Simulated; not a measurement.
# Zn11Sn5: random occupations of a lattice

This session takes Zn11Sn5 and sets out to place the elements on a lattice in several ways and compare the relaxed cells.

All numbers below are computed with an electronic-structure code (DFT PBE, scalar-relativistic, plane waves, PAW).

### Step 1. Starting point

The cell holds 16 atoms (Sn5Zn11): a = 6.747 Å, b = 6.747 Å, c = 6.747 Å, α = 90.00°, β = 90.00°, γ = 90.00°.

The sites of an ideal bcc lattice, at a guessed lattice constant, take 5 Sn, 11 Zn (sublattices apart by semicolons), with a shake of 0.02 Å. Warren-Cowley parameters of the first shell (negative: unlike neighbours preferred): Sn-Zn -0.46. In a cell this small the draw can fall short of the order aimed at.

As a file:

```
Zn Sn
1.0
     6.74746    0.00000    0.00000
     0.00000    6.74746    0.00000
     0.00000    0.00000    6.74746
Zn Sn
11 5
Direct
  0.99899 0.99800 0.99766
  0.49800 0.99895 0.00613
  0.00341 0.49960 0.00172
  0.00070 0.00054 0.50013
  0.50105 0.50200 0.99638
  0.49349 0.00287 0.50087
  0.74923 0.25156 0.24848
  0.00339 0.50277 0.49791
  0.24715 0.75859 0.24927
  0.50220 0.50098 0.49892
  0.24802 0.74820 0.75017
  0.25506 0.25480 0.24563
  0.24469 0.25040 0.74738
  0.75089 0.75101 0.25222
  0.75086 0.24811 0.75192
  0.75279 0.75001 0.74779
```

### Step 2. Relaxation without symmetry, coarse mesh

A cheap relaxation: coarse mesh, no symmetry, loose thresholds.

File input.yaml:

```yaml
crystal:
  lattice:
    - [6.74746132, 0.0, 0.0]
    - [0.0, 6.74746132, 0.0]
    - [0.0, 0.0, 6.74746132]
  atoms:
    - { symbol: Zn, position: [0.9989910821, 0.9979950581, 0.9976614091] }
    - { symbol: Zn, position: [0.4980019669, 0.9989486364, 0.006133744] }
    - { symbol: Zn, position: [0.0034054304, 0.4995992834, 0.0017173922] }
    - { symbol: Zn, position: [0.0007027704, 0.0005419129, 0.5001277013] }
    - { symbol: Zn, position: [0.5010506627, 0.5019957442, 0.9963792357] }
    - { symbol: Zn, position: [0.4934887062, 0.0028702289, 0.5008721452] }
    - { symbol: Zn, position: [0.7492302376, 0.2515617374, 0.2484788504] }
    - { symbol: Zn, position: [0.0033891661, 0.5027660228, 0.4979119173] }
    - { symbol: Zn, position: [0.2471534507, 0.758594699, 0.2492722868] }
    - { symbol: Zn, position: [0.5022008089, 0.5009802967, 0.4989227035] }
    - { symbol: Zn, position: [0.2480195301, 0.748199738, 0.7501669673] }
    - { symbol: Sn, position: [0.2550593223, 0.2547978775, 0.245627194] }
    - { symbol: Sn, position: [0.2446948658, 0.2504043902, 0.7473803908] }
    - { symbol: Sn, position: [0.7508896136, 0.7510105681, 0.2522186437] }
    - { symbol: Sn, position: [0.7508573441, 0.2481090953, 0.7519238364] }
    - { symbol: Sn, position: [0.7527882265, 0.7500103738, 0.7477901431] }
  symmetry: { detect: false }
basis:
  ecutwfc: 420
kpoints:
  mp_grid: { grid: [2, 2, 2], shift: [0.5, 0.5, 0.5] }
hamiltonian:
  xc: pbe
scf:
  occupations: { method: gaussian, width: 0.1 }
  lower_state_search: "off"
output:
  forces: true
  stress: true
  eigenvalues: true
relax:
  adjacent_minimum: "off"
  f_tol: 0.04
  max_steps: 50
  cell: { stress_tol: 0.3 }
```

Launch:

```bash
> dft run input.yaml --threads 4 --pin off --max-ram 9216MiB --backend cpu --events-out ev --progress --plain --runs-dir out
```

Standard output, shortened:

```text
Warning: RAYON_NUM_THREADS=4 ignored (pool sized by the plan → 4); use --threads N
[...]
Pseudopotentials: kind: paw
Pseudopotential: Zn, paw, valence charge 12, recommended cutoff 420 eV (normal), Zn.paw
Pseudopotential: Sn, paw, valence charge 14, recommended cutoff 420 eV (normal), Sn.paw
Functional definition: PBE
[...]
Crystal: 16 atoms, lattice volume = 307.200 Å³
Basis set: ecut = 420 eV, 6031 PW (Γ), exchange–correlation on 96×96×96 points (8 copies of the dense FFT grid, shifted against one another)
Bands: 122, of which v1, the nominal top of the filled ones, is band 101 counted from 1 (100 counted from 0)
Symmetry: 1 space group operations
k-points: 4 of 8 (time reversal used)
[...]
SCF iter   1: F=—  HF=-66627.524967 eV  |F-HF|=—  |Δ(HF+E_count)|=         —  Δρ=3.52e-3  dr2=1.78e-1  ethr=1.77e-3  ⟨swp⟩=8.5  Hψ=2274  notcnv=0  defer=4
[...]
relax step   1: F+E_penalty+E_count = -66627.47472616 eV  Δ(F+E_penalty+E_count) = +0.000e0 eV  max|allowed force component| = 4.461e-1 eV/Å  Δτ_max = 0.0000 Å  P = +3.470 GPa  Ω = 307.200 Å³  (9 SCF iters, dr2 threshold 1.00e-7 eV, accepted)
[...]
relax step   6: F+E_penalty+E_count = -66629.12083575 eV  Δ(F+E_penalty+E_count) = -1.644e-1 eV  max|allowed force component| = 2.739e-1 eV/Å  Δτ_max = 0.2000 Å  P = -0.345 GPa  Ω = 317.040 Å³  energy of the carried Pulay correction = -4.357e-3 eV  (8 SCF iters, dr2 threshold 1.60e-6 eV, accepted)
[...]
relax step  11: F+E_penalty+E_count = -66629.42958569 eV  Δ(F+E_penalty+E_count) = -3.515e-2 eV  max|allowed force component| = 7.191e-2 eV/Å  Δτ_max = 0.2000 Å  P = +0.176 GPa  Ω = 317.789 Å³  energy of the carried Pulay correction = -4.683e-3 eV  (7 SCF iters, dr2 threshold 1.60e-6 eV, accepted)
[...]
relax step  16: F+E_penalty+E_count = -66629.51296844 eV  Δ(F+E_penalty+E_count) = +2.524e-2 eV  max|allowed force component| = 4.882e-1 eV/Å  Δτ_max = 0.1982 Å  P = +0.266 GPa  Ω = 319.119 Å³  energy of the carried Pulay correction = -5.260e-3 eV  (7 SCF iters, dr2 threshold 1.12e-6 eV, [...]
relax step  20: F+E_penalty+E_count = -66629.62055301 eV  Δ(F+E_penalty+E_count) = -6.923e-3 eV  max|allowed force component| = 4.203e-2 eV/Å  Δτ_max = 0.0626 Å  P = +0.031 GPa  Ω = 320.723 Å³  energy of the carried Pulay correction = -5.953e-3 eV  (6 SCF iters, dr2 threshold 1.60e-6 eV, accepted)
relax step  21: F+E_penalty+E_count = -66629.62561326 eV  Δ(F+E_penalty+E_count) = -5.060e-3 eV  max|allowed force component| = 3.084e-2 eV/Å  Δτ_max = 0.0368 Å  P = -0.007 GPa  Ω = 320.987 Å³  energy of the carried Pulay correction = -6.067e-3 eV  (6 SCF iters, dr2 threshold 7.68e-7 eV, accepted)
[...]
```

### Step 3. The output, continued: elements placed on the bcc lattice with unlike neighbours

The log, continued:

```text
iter 1 solved again at ethr=2.19e-7 eV; its pass at ethr=3.10e-3 eV (dr2=4.42e-4 eV) is discarded
SCF iter   1: F=—  HF=-66629.620821 eV  |F-HF|=—  |Δ(HF+E_count)|=         —  Δρ=1.08e-3  dr2=9.15e-5  ethr=2.19e-7  ⟨swp⟩=3.0  Hψ=3499  notcnv=0
SCF iter   2: F=—  HF=-66629.633490 eV  |F-HF|=—  |Δ(HF+E_count)|=   1.27e-2  Δρ=5.46e-4  dr2=2.48e-5  ethr=4.53e-8  ⟨swp⟩=2.0  Hψ=792  notcnv=0
SCF iter   3: F=—  HF=-66629.637753 eV  |F-HF|=—  |Δ(HF+E_count)|=   4.26e-3  Δρ=8.08e-5  dr2=5.62e-6  ethr=1.23e-8  ⟨swp⟩=2.0  Hψ=792  notcnv=0
SCF iter   4: F=—  HF=-66629.637713 eV  |F-HF|=—  |Δ(HF+E_count)|=   4.02e-5  Δρ=5.94e-6  dr2=8.56e-8  ethr=2.78e-9  ⟨swp⟩=2.0  Hψ=785  notcnv=0
SCF iter   5: F=—  HF=-66629.637713 eV  |F-HF|=—  |Δ(HF+E_count)|=   8.76e-8  Δρ=1.97e-6  dr2=1.61e-8  ethr=4.24e-11  ⟨swp⟩=3.0  Hψ=837  notcnv=0
SCF iter   6: F=-66629.637713 eV  HF=-66629.637713 eV  |F-HF|=4.66e-10  |Δ(HF+E_count)|=   5.54e-9  Δρ=1.09e-6  dr2=4.55e-9  ethr=2.85e-12  ⟨swp⟩=4.5  Hψ=1696  notcnv=0
SCF 22 converged in 6 iterations: F = -66629.637713 eV  dr2 = 4.55e-9
relax step  22: F+E_penalty+E_count = -66629.63771275 eV  Δ(F+E_penalty+E_count) = -1.210e-2 eV  max|allowed force component| = 3.094e-2 eV/Å  Δτ_max = 0.0000 Å  P = +0.035 GPa  Ω = 320.987 Å³  stress off target by 1.81e-1 GPa  SCF on the basis re-selected at this cell (its energy is not comparable with the rows above)  (6 SCF iters)
basis re-selected at this cell: Δ(F+E_penalty+E_count) = -1.210e-2 eV, ΔP = +0.042 GPa vs the last step (what re-selecting the basis moved, of the pressure what is left beyond the Pulay correction that the steps carried, after the strain that the cell walked since its last selection, with what the two solves' SCF thresholds leave and, on support functions, any second-order correction that the steps lacked; it is no measure of the basis error at this ecutwfc). The dense FFT grid was sized anew with the basis: this SCF ran on 45×45×50 points, the steps before it on 48×48×48, so part of this shift can come from that change (see relax.cell in the input reference). This SCF's stress stands 1.81e-1 GPa from its target on what of the cell is left free (relax.cell.stress_tol is 3.00e-1 GPa) and its largest allowed force component is 3.09e-2 eV/Å (relax.f_tol is 4.00e-2 eV/Å): within both
SCF converged after 6 iterations
Free energy (F): -66629.637713 eV
Harris-Foulkes:  -66629.637713 eV  (|F-HF|=4.66e-10)
Internal energy: -66629.637713 eV  (E = F + TS)
E sigma→0 (E₀):  -66629.637713 eV
Entropy (-TS):   -0.000000 eV (-0.000 meV/atom)
Fermi energy:    10.123710 eV
--- Per-component energies (eV) ---
  E_band       = -16.057627
  E_kinetic    = 2366.648222
  E_local      = -22517.071704  (includes V_loc(G=0)·N_el)
  E_nonlocal   = 6559.391916
  E_hartree    = 10357.478116
  E_xc         = -3423.973777
  E_vxc        = -1053.053191  (∫ρ·V_xc dr)
  E_paw        = -40754.811538  (= ΣΔE_a)
  E_vpaw       = -6086.925558  (= ΣTr[D̂ρ^β])
  E_aug_tail   = -0.003975  (compensation charges beyond the density's cutoff)
  E_ewald      = -19217.294972
  E_smearing   = -0.000000  (= −TS)
  E_closure    = 0.000000  (closes the sum)
  Σ components = -66629.637713   (vs F -66629.637713, Δ=0.00e0)
--- Forces (eV/Å), atoms counted from 1 ---
  atom   1  Zn     0.00954653    -0.00151227    -0.00450136
  atom   2  Zn     0.00692071    -0.00148162     0.00459696
  atom   3  Zn    -0.00137102    -0.00526027    -0.00008104
  atom   4  Zn     0.00713850    -0.00020599    -0.00302399
  atom   5  Zn     0.00062208     0.00605295    -0.00270236
  atom   6  Zn     0.00083709    -0.00441265    -0.00391686
  atom   7  Zn    -0.01750927    -0.00890367     0.00453597
  atom   8  Zn     0.00444834     0.00590820    -0.00298263
  atom   9  Zn     0.01530326     0.02364668     0.00208981
  atom  10  Zn    -0.00924757     0.01390912    -0.00230722
  atom  11  Zn     0.00752139    -0.00877601    -0.01936712
  atom  12  Sn     0.00059191    -0.02870854    -0.02011357
  atom  13  Sn     0.00850466     0.01317921     0.03094035
  atom  14  Sn    -0.02578458    -0.00785173     0.00899919
  atom  15  Sn    -0.00273308     0.00514585    -0.00149230
  atom  16  Sn    -0.00478944    -0.00073340     0.00932430
  max |Σ_I F_I| component: 4.13e-6 eV/Å
--- Stress (GPa, compression-positive) ---
        0.009764      -0.164600      -0.059223
       -0.164600       0.021971      -0.045054
       -0.059223      -0.045054       0.073119
  P = ⅓ Tr σ = 0.0350 GPa (0.350 kbar)
--- Band table (eV) ---
  k-point 0: bands = ["-11.4677", "-11.4438", "-11.4253", "-11.4184", "-11.4086", "-11.4063", "-11.4002", "-11.3945", "-11.3888", "-11.3804", "-11.3713", "-11.3689", "-11.3546", "-11.3497", "-11.3453", "-11.3413", "-11.3327", "-11.3311", "-11.3272", "-11.3250", "-11.3168", "-11.3128", "-11.3088", "-11.2993", "-11.2807", "0.2125", "1.2385", "1.5609", "1.9571", "2.0525", "2.1181", "2.2190", "2.2733", "2.3296", "2.3439", "2.3758", "2.3864", "2.4164", "2.4445", "2.4624", "2.4893", "2.5021", "2.5319", "2.5373", "2.5614", "2.5754", "2.5890", "2.6231", "2.6415", "2.6647", "2.6714", "2.7051", "2.7272", "2.7375", "2.7581", "2.7779", "2.7981", "2.8133", "2.8300", "2.8399", "2.8737", "2.8812", "2.8968", "2.9347", "2.9516", "2.9623", "2.9670", "2.9816", "2.9974", "3.0062", "3.0121", "3.0338", "3.0452", "3.0585", "3.0837", "3.1092", "3.1175", "3.1473", "3.1572", "3.1728", "3.2047", "3.2287", "3.2572", "3.2729", "3.8161", "4.0386", "4.4938", "5.1486", "5.6893", "6.0960", "6.4051", "6.5976", "7.1355", "7.5804", "7.8430", "8.2494", "8.3268", "8.9090", "9.3714", "9.5620", "9.6744", "10.6219", "10.7921", "11.0914", "11.4872", "11.6084", "11.8620", "12.0856", "12.5167", "12.6808", "12.9211", "13.1879", "13.2286", "13.5079", "13.7494", "13.8377", "14.6371", "14.7120", "14.8795", "14.9954", "15.3596", "15.9827"]
  k-point 1: bands = ["-11.4677", "-11.4439", "-11.4253", "-11.4186", "-11.4081", "-11.4059", "-11.4003", "-11.3945", "-11.3885", "-11.3806", "-11.3718", "-11.3691", "-11.3550", "-11.3495", "-11.3455", "-11.3412", "-11.3326", "-11.3307", "-11.3272", "-11.3247", "-11.3162", "-11.3136", "-11.3072", "-11.3013", "-11.2804", "0.2123", "1.1985", "1.6008", "1.9446", "2.0658", "2.1667", "2.1984", "2.2776", "2.3005", "2.3506", "2.3769", "2.3962", "2.4265", "2.4505", "2.4700", "2.4821", "2.4989", "2.5226", "2.5419", "2.5580", "2.5738", "2.6030", "2.6103", "2.6308", "2.6577", "2.6815", "2.7024", "2.7093", "2.7427", "2.7643", "2.7859", "2.8002", "2.8197", "2.8358", "2.8490", "2.8557", "2.8743", "2.9119", "2.9235", "2.9377", "2.9518", "2.9618", "2.9842", "2.9904", "3.0005", "3.0198", "3.0391", "3.0610", "3.0673", "3.0983", "3.1111", "3.1279", "3.1368", "3.1563", "3.1725", "3.1972", "3.2388", "3.2713", "3.2955", "3.7801", "4.0140", "4.5235", "5.0202", "5.5764", "6.1114", "6.3860", "6.7289", "7.2510", "7.5016", "7.8607", "8.3431", "8.4703", "8.9169", "9.3610", "9.6648", "9.7790", "10.4672", "10.5801", "10.9623", "11.3053", "11.7256", "11.8921", "12.1128", "12.2711", "12.4908", "12.8274", "13.0794", "13.2982", "13.6009", "13.9758", "14.1488", "14.6192", "14.7732", "14.9531", "15.0601", "15.3637", "15.9340"]
  k-point 2: bands = ["-11.4677", "-11.4440", "-11.4256", "-11.4187", "-11.4082", "-11.4054", "-11.4004", "-11.3941", "-11.3886", "-11.3805", "-11.3718", "-11.3689", "-11.3550", "-11.3489", "-11.3454", "-11.3409", "-11.3339", "-11.3296", "-11.3275", "-11.3257", "-11.3166", "-11.3135", "-11.3069", "-11.3017", "-11.2800", "0.2436", "1.1067", "1.7074", "1.8740", "2.0620", "2.1674", "2.2239", "2.2629", "2.3128", "2.3444", "2.3651", "2.4038", "2.4092", "2.4288", "2.4510", "2.4688", "2.5026", "2.5176", "2.5409", "2.5589", "2.6038", "2.6149", "2.6197", "2.6461", "2.6778", "2.6938", "2.7099", "2.7236", "2.7390", "2.7522", "2.7785", "2.7937", "2.8208", "2.8304", "2.8529", "2.8662", "2.8819", "2.8953", "2.9164", "2.9358", "2.9473", "2.9636", "2.9778", "2.9844", "3.0073", "3.0225", "3.0422", "3.0545", "3.0636", "3.1002", "3.1110", "3.1245", "3.1358", "3.1531", "3.1725", "3.1918", "3.2237", "3.2452", "3.2763", "3.7203", "4.1500", "4.6117", "4.8816", "5.8023", "6.1479", "6.5662", "6.7095", "7.1705", "7.5236", "7.8800", "8.0066", "8.2839", "8.8671", "9.2327", "9.4776", "9.7470", "10.6134", "10.7956", "10.9882", "11.3669", "11.6244", "11.8834", "12.1037", "12.3441", "12.6671", "12.8109", "13.1568", "13.3574", "13.5437", "13.9530", "14.4398", "14.7069", "14.9247", "15.1233", "15.3529", "15.5045", "16.0052"]
  k-point 3: bands = ["-11.4678", "-11.4435", "-11.4255", "-11.4186", "-11.4078", "-11.4066", "-11.4001", "-11.3949", "-11.3887", "-11.3805", "-11.3712", "-11.3688", "-11.3548", "-11.3492", "-11.3448", "-11.3413", "-11.3325", "-11.3312", "-11.3272", "-11.3261", "-11.3166", "-11.3132", "-11.3086", "-11.2989", "-11.2809", "0.2214", "1.2541", "1.5053", "1.9322", "2.1100", "2.1671", "2.2111", "2.2575", "2.2843", "2.3569", "2.3652", "2.3916", "2.4098", "2.4495", "2.4535", "2.4697", "2.5061", "2.5138", "2.5532", "2.5691", "2.5805", "2.5975", "2.6279", "2.6405", "2.6680", "2.6868", "2.7007", "2.7268", "2.7470", "2.7630", "2.7743", "2.8006", "2.8159", "2.8420", "2.8581", "2.8689", "2.8822", "2.9046", "2.9140", "2.9275", "2.9409", "2.9601", "2.9876", "3.0003", "3.0135", "3.0273", "3.0467", "3.0490", "3.0578", "3.0706", "3.1055", "3.1193", "3.1447", "3.1685", "3.1851", "3.2012", "3.2084", "3.2468", "3.2909", "3.7158", "4.0849", "4.5036", "5.1068", "5.5514", "6.3663", "6.4343", "6.8188", "7.2673", "7.5483", "7.7596", "8.0676", "8.3272", "8.8163", "9.2612", "9.4955", "9.6102", "10.5961", "10.7197", "11.1139", "11.2833", "11.5219", "11.9761", "12.1468", "12.3400", "12.4870", "12.8007", "13.1467", "13.3471", "13.7030", "14.2490", "14.4879", "14.6728", "14.8989", "14.9624", "15.3489", "15.4630", "15.9382"]
--- Relaxed structure (21 steps of the walk, 20 accepted, 1 SCFs on fresh bases) ---
  F+E_penalty+E_count = -66629.63771275 eV   max|allowed force component| = 3.094e-2 eV/Å   (the final SCF, on the basis selected at the relaxed cell)
  cell:  # Å, volume = 320.9870 Å³
    - [6.56056438248572, 0.06790221512044194, -0.03277222826757488]
    - [0.06790221512044194, 6.573159101869316, -0.001608813193271566]
    - [-0.03277222826757488, -0.001608813193271566, 7.444373495219365]
  atoms:
    - { symbol: Zn, position: [0.9464880339364172, 1.0203767939976685, 1.0236461057107713] }
    - { symbol: Zn, position: [0.5435096968520824, 0.9465602634231408, -0.10180418397470395] }
    - { symbol: Zn, position: [-0.011994455968418681, 0.46139318534276436, 0.0563608952079434] }
    - { symbol: Zn, position: [0.027781242218876567, 0.06557868477245375, 0.45357884508307184] }
    - { symbol: Zn, position: [0.5747628193532698, 0.5526661912927587, 1.0173413109958738] }
    - { symbol: Zn, position: [0.34685965718819733, -0.1387616314114444, 0.5886252933972617] }
    - { symbol: Zn, position: [0.7367417782952151, 0.2888683039839157, 0.2678807505991921] }
    - { symbol: Zn, position: [0.04736720923529425, 0.468447101325004, 0.4190525832969753] }
    - { symbol: Zn, position: [0.19096289422018228, 0.7665222734471057, 0.2474526768223898] }
    - { symbol: Zn, position: [0.4552873174482369, 0.5004868818817761, 0.450643571965678] }
    - { symbol: Zn, position: [0.22820621479007466, 0.7237148499901428, 0.8979959398787285] }
    - { symbol: Sn, position: [0.33275517786628145, 0.18762693493325724, 0.19574178097815864] }
    - { symbol: Sn, position: [0.26820469575847283, 0.2952343751708448, 0.7588437048468539] }
    - { symbol: Sn, position: [0.6884952457391627, 0.8340117788255694, 0.29396123165178656] }
    - { symbol: Sn, position: [0.7593038913404094, 0.29164033678656165, 0.7227802593267774] }
    - { symbol: Sn, position: [0.8651917661262445, 0.7540193389384806, 0.700483795013242] }
```

Run time: 1.7 min. Hardware: 4 threads of Intel Xeon Platinum 8375C at 2.90GHz (Ice Lake), shared host; peak memory 1.1 GiB.

The steps of the relaxation:

| step | energy from step 1 (eV/cell) | largest force component (eV/Å) | pressure (GPa) | volume (Å³) |
| --- | --- | --- | --- | --- |
| 1 | 0.0000 | 0.4461 | 3.47 | 307.20 |
| 2 | -0.7632 | 0.0901 | -1.82 | 332.44 |
| 3 | -1.2393 | 0.1203 | -2.64 | 333.04 |
| 4 | -1.3796 | 0.1318 | 0.31 | 313.85 |
| 5 | -1.4817 | 0.2035 | -0.93 | 319.98 |
| 6 | -1.6461 | 0.2739 | -0.34 | 317.04 |
| 7 | -1.7483 | 0.2310 | -0.41 | 318.01 |
| 8 | -1.8357 | 0.3605 | 0.29 | 317.31 |
| 9 | -1.8968 | 0.1307 | 0.19 | 316.59 |
| 10 | -1.9197 | 0.0891 | 0.27 | 316.60 |
| 11 | -1.9549 | 0.0719 | 0.18 | 317.79 |
| 12 | -1.9635 | 0.1031 | 0.03 | 319.77 |
| 13 | -1.9965 | 0.0766 | -0.10 | 319.79 |
| 14 | -2.0295 | 0.0869 | -0.02 | 319.54 |
| 15 | -2.0635 | 0.1340 | 0.13 | 319.11 |
| 16x | -2.0382 | 0.4882 | 0.27 | 319.12 |
| 17 | -2.1057 | 0.1046 | 0.08 | 319.64 |
| 18 | -2.1340 | 0.0513 | -0.01 | 320.26 |
| 19 | -2.1389 | 0.1698 | 0.09 | 320.41 |
| 20 | -2.1458 | 0.0420 | 0.03 | 320.72 |
| 21 | -2.1509 | 0.0308 | -0.01 | 320.99 |
| 22 | -2.1630 | 0.0309 | 0.03 | 320.99 |

Step 1 is the start. Step 22 repeats the geometry before on a plane-wave basis chosen anew for that cell, so the energy can jump there without any move; the table keeps such jumps. 1 step was tried and not accepted (marked x).

| input's cell | before | after | change |
| --- | --- | --- | --- |
| a (Å) | 6.747 | 6.561 | -2.8 % |
| b (Å) | 6.747 | 6.574 | -2.6 % |
| c (Å) | 6.747 | 7.444 | +10.3 % |
| α (°) | 90.00 | 90.03 | +0.03° |
| β (°) | 90.00 | 90.54 | +0.54° |
| γ (°) | 90.00 | 88.82 | -1.18° |
| volume (Å³/atom) | 19.20 | 20.06 | +4.5 % |

The atom that moved most is Zn6, by 1.51 Å, apart from the change of the cell.

[end of part 1 of 2]
